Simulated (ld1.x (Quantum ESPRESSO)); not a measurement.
# Fr: related potentials compared

Aim: generate and test one potential in full, then change a few of its settings and see what happens to hardness, ghosts and transferability.

Program: ld1.x (Quantum ESPRESSO) 7.5. Reference atom: PBE, scalar-relativistic, spherical and spin-unpolarised. All values are calculated.

1 further run of the same task is left out (it didn't finish).

### Step 1. The atom and the settings

Typed settings, in words:

```json
{
  "element": "francium (Fr, Z = 87)",
  "type": "norm-conserving Troullier–Martins (Kleinman–Bylander form)",
  "frozen core": "[Rn]",
  "valence charge": "1",
  "reference configuration": "7s1 7p0",
  "partial waves": "7s (bound): rc 3.85 bohr; 7p (bound, empty): rc 3.95 bohr; 6d channel at 0.05 Ry: rc 4.12 bohr",
  "local potential": "the d channel",
  "core correction": "a·sin(br)/r model core inside 2.20 bohr"
}
```

### Step 2. The first potential

The input, Fr.in:

```
 &input
   title='Fr', zed=87., rel=1, dft='PBE', iswitch=3,
   config='[Rn] 6d-2 7s1 7p0',
   nld=3, rlderiv=4.45, eminld=-2.0, emaxld=5.0, deld=0.02
 /
 &inputp
   pseudotype=2, tm=.true., lloc=2,
   nlcc=.true., rcore=2.20,
   file_pseudopw='Fr.UPF', file_wfcaegen='ae.wfc', file_wfcncgen='nc.wfc', file_beta='beta', file_chi='chi'
 /
3
7S  1  0   1.00   0.00  3.85  3.85  0.0
7P  2  1   0.00   0.00  3.95  3.95  0.0
6D  3  2  -2.00   0.05  4.12  4.12  0.0
 &test
   configts(1)='7s1 7p0'
 /
```

The run is started by

```
ld1.x < Fr.in > Fr.out
```

The output, Fr.out (without the banner and most projector matrices):

```text
     Program LD1 v.7.5
     --------------------------- All-electron run ----------------------------

     Fr
     scalar relativistic calculation

     atomic number is 87.00
     dft =PBE   lsd =0 sic =0 latt =0  beta=0.20 tr2=1.0E-14
     Exchange-correlation= PBE
                           (   1   4   3   4   0   0   0)
     mesh =1287 r(mesh) = 100.39294 a.u. xmin = -7.00 dx = 0.01250
     1 Ry =  13.60569312 eV, c = 137.03599908

     n l     nl                  e(Ry)          e(Ha)          e(eV)
     1 0     1S 1( 2.00)     -7454.2557     -3727.1278   -101420.3152
     2 0     2S 1( 2.00)     -1363.6448      -681.8224    -18553.3321
     2 1     2P 1( 6.00)     -1152.1225      -576.0612    -15675.4247
     3 0     3S 1( 2.00)      -336.3703      -168.1851     -4576.5508
     3 1     3P 1( 6.00)      -276.7859      -138.3930     -3765.8646
     4 0     4S 1( 2.00)       -81.3830       -40.6915     -1107.2723
     4 1     4P 1( 6.00)       -61.8903       -30.9452      -842.0611
     3 2     3D 1(10.00)      -220.7715      -110.3858     -3003.7498
     5 0     5S 1( 2.00)       -16.3009        -8.1504      -221.7846
     5 1     5P 1( 6.00)       -10.5502        -5.2751      -143.5433
     4 2     4D 1(10.00)       -40.8189       -20.4095      -555.3701
     6 0     6S 1( 2.00)        -2.0914        -1.0457       -28.4553
     5 2     5D 1(10.00)        -4.2350        -2.1175       -57.6198
     4 3     4F 1(14.00)       -17.9464        -8.9732      -244.1736
     6 1     6P 1( 6.00)        -0.8972        -0.4486       -12.2075
     7 0     7S 1( 1.00)        -0.1594        -0.0797        -2.1693
     7 1     7P 1( 0.00)        -0.0445        -0.0223        -0.6055

     final scf error:  1.7E-15 reached in  26 iterations

     Etot =  -48517.208602 Ry,  -24258.604301 Ha, -660110.251428 eV

     Ekin =   55907.774861 Ry,   27953.887430 Ha,  760664.027947 eV
     Encl = -121919.753412 Ry,  -60959.876706 Ha,-1658802.750553 eV
     Eh   =   18350.519882 Ry,    9175.259941 Ha,  249671.542162 eV
     Exc  =    -855.749933 Ry,    -427.874967 Ha,  -11643.070984 eV

     normalization and overlap integrals

     s(1S/1S) =  1.000000  <r> =   0.0148  <r2> =    0.0003  r(max) =   0.0090
     s(2S/2S) =  1.000000  <r> =   0.0622  <r2> =    0.0046  r(max) =   0.0528
     s(2P/2P) =  1.000000  <r> =   0.0572  <r2> =    0.0040  r(max) =   0.0443
     s(3S/3S) =  1.000000  <r> =   0.1604  <r2> =    0.0295  r(max) =   0.1491
     s(3P/3P) =  1.000000  <r> =   0.1635  <r2> =    0.0310  r(max) =   0.1491
     s(4S/4S) =  1.000000  <r> =   0.3501  <r2> =    0.1382  r(max) =   0.3317
     s(4P/4P) =  1.000000  <r> =   0.3751  <r2> =    0.1597  r(max) =   0.3531
     s(3D/3D) =  1.000000  <r> =   0.1484  <r2> =    0.0258  r(max) =   0.1220
     s(5S/5S) =  1.000000  <r> =   0.7497  <r2> =    0.6284  r(max) =   0.7023
     s(5P/5P) =  1.000000  <r> =   0.8475  <r2> =    0.8070  r(max) =   0.7859
     s(4D/4D) =  1.000000  <r> =   0.3914  <r2> =    0.1764  r(max) =   0.3576
     s(6S/6S) =  1.000000  <r> =   1.7622  <r2> =    3.4830  r(max) =   1.5826
     s(5D/5D) =  1.000000  <r> =   1.0341  <r2> =    1.2213  r(max) =   0.9018
     s(4F/4F) =  1.000000  <r> =   0.3972  <r2> =    0.1863  r(max) =   0.3156
     s(6P/6P) =  1.000000  <r> =   2.2592  <r2> =    5.7989  r(max) =   1.9330
     s(7S/7S) =  1.000000  <r> =   5.5138  <r2> =   34.7146  r(max) =   4.5795
     s(7P/7P) =  1.000000  <r> =   8.5605  <r2> =   84.0923  r(max) =   7.0048

     ------------------------ End of All-electron run ------------------------

     --------------------- Generating NC pseudopotential ---------------------

      Generating local pot.: lloc=2, matching radius rcloc =   4.1200

      Computing core charge for nlcc:

       r > 2.22 : true rho core
       r < 2.22 : rho core = a sin(br)/r    a=   3.25  b=   1.12

      Integrated core pseudo-charge :   9.97

      Wfc   7S  rcut= 3.893  Using Troullier-Martins method

      Wfc   7P  rcut= 3.991  Using Troullier-Martins method

     ------------------- End of pseudopotential generation -------------------

     [... the all-electron block is printed once more ...]


     Computing logarithmic derivative in   4.43870
     Computing logarithmic derivative in   4.43870
     Computing the partial wave expansion
     R is outside the sphere for l=    0 j= 0.00
     R is outside the sphere for l=    1 j= 0.00
       no projector for channel:   2

     ---------------------- Testing the pseudopotential ----------------------

     Fr
     scalar relativistic calculation

     atomic number is 87.00   valence charge is  1.00
     dft =PBE   lsd =0 sic =0 latt =0  beta=0.20 tr2=1.0E-14
     mesh =1287 r(mesh) = 100.39294 xmin = -7.00 dx = 0.01250

     n l     nl             e AE (Ry)        e PS (Ry)    De AE-PS (Ry)
     1 0     7S   1( 1.00)       -0.15944       -0.15944        0.00000
     2 1     7P   1( 0.00)       -0.04450       -0.04450       -0.00000

     eps = 7.4E-18  iter =  4

     Etot =  -48517.208602 Ry,  -24258.604301 Ha, -660110.251428 eV
     Etotps =    -8.191479 Ry,      -4.095740 Ha,    -111.450752 eV

     Ekin =       0.089692 Ry,       0.044846 Ha,       1.220317 eV
     Encl =      -0.432040 Ry,      -0.216020 Ha,      -5.878204 eV
     Ehrt =       0.163498 Ry,       0.081749 Ha,       2.224501 eV
     Ecxc =      -8.135708 Ry,      -4.067854 Ha,    -110.691946 eV
     (Ecc =      -7.892545 Ry,      -3.946272 Ha,    -107.383542 eV)
     Epseu=       0.123079 Ry,       0.061540 Ha,       1.674580 eV

     ---------------------- End of pseudopotential test ----------------------
```

Wall time 1 s (1 thread, shared host). (Generation and the later configuration tests together.)

All-electron and pseudo partial waves u(r) = r·R(r), from the program's wave files:

| r (bohr) | 7p AE | 7p PS | 7s AE | 7s PS |
| --- | --- | --- | --- | --- |
| 0.206 | -0.0190 | 0.0095 | -0.0436 | 0.0091 |
| 0.412 | -0.0082 | 0.0350 | 0.0217 | 0.0185 |
| 0.618 | 0.0768 | 0.0683 | 0.1312 | 0.0285 |
| 0.824 | 0.0566 | 0.0988 | 0.0265 | 0.0397 |
| 1.030 | -0.0136 | 0.1179 | -0.1152 | 0.0522 |
| 1.236 | -0.0802 | 0.1223 | -0.1987 | 0.0667 |
| 1.442 | -0.1234 | 0.1142 | -0.2128 | 0.0836 |
| 1.648 | -0.1416 | 0.0994 | -0.1754 | 0.1033 |
| 1.854 | -0.1391 | 0.0835 | -0.1073 | 0.1265 |
| 2.060 | -0.1216 | 0.0703 | -0.0250 | 0.1535 |
| 2.266 | -0.0941 | 0.0615 | 0.0600 | 0.1845 |
| 2.472 | -0.0605 | 0.0576 | 0.1408 | 0.2195 |
| 2.678 | -0.0239 | 0.0586 | 0.2136 | 0.2576 |
| 2.884 | 0.0137 | 0.0652 | 0.2766 | 0.2977 |
| 3.090 | 0.0509 | 0.0781 | 0.3294 | 0.3375 |
| 3.296 | 0.0869 | 0.0978 | 0.3725 | 0.3747 |
| 3.502 | 0.1210 | 0.1238 | 0.4066 | 0.4069 |
| 3.708 | 0.1530 | 0.1532 | 0.4327 | 0.4327 |
| 3.914 | 0.1827 | 0.1827 | 0.4517 | 0.4517 |
| 4.120 | 0.2100 | 0.2100 | 0.4645 | 0.4645 |
| 4.326 | 0.2350 | 0.2350 | 0.4722 | 0.4722 |
| 4.532 | 0.2577 | 0.2577 | 0.4753 | 0.4753 |
| 4.738 | 0.2782 | 0.2782 | 0.4747 | 0.4747 |
| 4.944 | 0.2965 | 0.2965 | 0.4709 | 0.4709 |
| 5.150 | 0.3127 | 0.3127 | 0.4644 | 0.4644 |
| 5.356 | 0.3268 | 0.3268 | 0.4556 | 0.4556 |

### Step 3. Testing the new file in other configurations

The input, Fr.test.in:

```
 &input
   title='Fr', zed=87., rel=1, dft='PBE', iswitch=2,
   config='[Rn] 6d-2 7s1 7p0'
 /
 &test
   file_pseudo='Fr.UPF', nconf=3,
   configts(1)='7s1 7p0',
   configts(2)='7s0.5 7p0',
   configts(3)='7s0 7p1'
 /
```

The run is started by

```
ld1.x < Fr.test.in > Fr.test.out
```

Fr.test.out, the pseudopotential blocks, each with the warnings that came before it, shortened:

```text
     ---------------------- Testing the pseudopotential ----------------------

     Fr
     scalar relativistic calculation

     atomic number is 87.00   valence charge is  1.00
     dft =PBE   lsd =0 sic =0 latt =0  beta=0.20 tr2=1.0E-14
     mesh =1287 r(mesh) = 100.39294 xmin = -7.00 dx = 0.01250

     n l     nl             e AE (Ry)        e PS (Ry)    De AE-PS (Ry)
     1 0     7S   1( 1.00)       -0.15944       -0.15944        0.00000
     2 1     7P   1( 0.00)       -0.04450       -0.04450       -0.00000

     eps = 2.0E-18  iter =  4

     Etot =  -48517.208602 Ry,  -24258.604301 Ha, -660110.251427 eV
     Etotps =    -8.191479 Ry,      -4.095740 Ha,    -111.450752 eV

     Ekin =       0.089692 Ry,       0.044846 Ha,       1.220317 eV
     Encl =      -0.432040 Ry,      -0.216020 Ha,      -5.878204 eV
     Ehrt =       0.163498 Ry,       0.081749 Ha,       2.224501 eV
     Ecxc =      -8.135708 Ry,      -4.067854 Ha,    -110.691946 eV
     (Ecc =      -7.892545 Ry,      -3.946272 Ha,    -107.383542 eV)
     Epseu=       0.123079 Ry,       0.061540 Ha,       1.674580 eV

     ---------------------- End of pseudopotential test ----------------------

     BEWARE! Errors in PS-KS equations
     Warning: n=1, l=0 expected 0 nodes, found 1
     Warning: n=2, l=1 expected 0 nodes, found 1
     ---------------------- Testing the pseudopotential ----------------------

     Fr
     [...]
     n l     nl             e AE (Ry)        e PS (Ry)    De AE-PS (Ry)
     1 0     7S   1( 0.50)       -0.29443       -0.54864        0.25421  !
     2 1     7P   1( 0.00)       -0.14746       -0.14746        0.00000

     eps = 3.1E-19  iter = 15

     Etot =  -48517.095869 Ry,  -24258.547934 Ha, -660108.717608 eV
     Etotps =    -8.166867 Ry,      -4.083434 Ha,    -111.115889 eV
     dEtot_ae =       0.112734 Ry
     dEtot_ps =       0.024612 Ry,   Delta E=       0.088122 Ry

     [...]
     ---------------------- End of pseudopotential test ----------------------

     ---------------------- Testing the pseudopotential ----------------------

     Fr
     [...]
     n l     nl             e AE (Ry)        e PS (Ry)    De AE-PS (Ry)
     1 0     7S   1( 0.00)       -0.21564       -0.24140        0.02576  !
     2 1     7P   1( 1.00)       -0.09354       -0.09190       -0.00164

     eps = 5.5E-15  iter = 16

     Etot =  -48517.090508 Ry,  -24258.545254 Ha, -660108.644679 eV
     Etotps =    -8.073158 Ry,      -4.036579 Ha,    -109.840905 eV
     dEtot_ae =       0.118094 Ry
     dEtot_ps =       0.118322 Ry,   Delta E=      -0.000228 Ry

     [...]
     ---------------------- End of pseudopotential test ----------------------
```

1 test gave no usable energy difference (7s0.5 7p0).

The tests as a table, with energies relative to 7s1 7p0.

| valence configuration | charge | ΔE all-electron (eV) | error AE − PS (meV) |
| --- | --- | --- | --- |
| 7s0 7p1 | 0 | 1.607 | -3.1 |

(Continued in part 2 of 2.)
